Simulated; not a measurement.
# CsO: the cost of one run

Program: an electronic-structure code. Level of theory: DFT PBE, scalar-relativistic, plane waves, PAW. These are calculated values, not measurements.

1 further run of the same task is left out (set aside as unsound or not needed).

### Step 1. The starting structure

The structure is orthorhombic, space group Immm (No. 71). Conventional cell: a = 4.322 Å, b = 6.430 Å, c = 7.517 Å, α = 90.00°, β = 90.00°, γ = 90.00°. Around Cs (site symmetry mm2) lie 6 O at 2.97 to 3.08 Å. O (site symmetry m2m) is surrounded by 1 O at 1.54 Å.

As a file:

```xyz
4
Lattice="-2.1610 3.2150 3.7585 2.1610 -3.2150 3.7585 2.1610 3.2150 -3.7585" Properties=species:S:1:pos:R:3 pbc="T T T"
Cs    0.0000    0.0000    1.8793
Cs    0.0000    0.0000    5.6378
O     0.0000    3.9866    0.0000
O     0.0000    2.4434    0.0000
```

The structure comes from the Crystallography Open Database.

### Step 2. One atom moved

What differs from the listed cell: atom 1 (Cs) moved by 0.15 Å.

Input file input.yaml:

```yaml
crystal:
  lattice:
    - [-2.161, 3.215, 3.7585]
    - [2.161, -3.215, 3.7585]
    - [2.161, 3.215, -3.7585]
  atoms:
    - { symbol: Cs, position: [0.238648506, 0.2124605652, -0.0193419065] }
    - { symbol: Cs, position: [0.75, 0.75, 0.0] }
    - { symbol: O, position: [0.62, 0.0, 0.62] }
    - { symbol: O, position: [0.38, 0.0, 0.38] }
basis:
  ecutwfc: 420
kpoints:
  mp_grid: { grid: [8, 8, 8] }
hamiltonian:
  xc: pbe
scf:
  occupations: { method: gaussian, width: 0.02 }
output:
  forces: true
  stress: true
  eigenvalues: true
```

**Question.** How long does this run take on 1 thread of an Arm CPU, shared host, and how much memory does it need?

About 40 s, with a peak of 0.67 GiB.
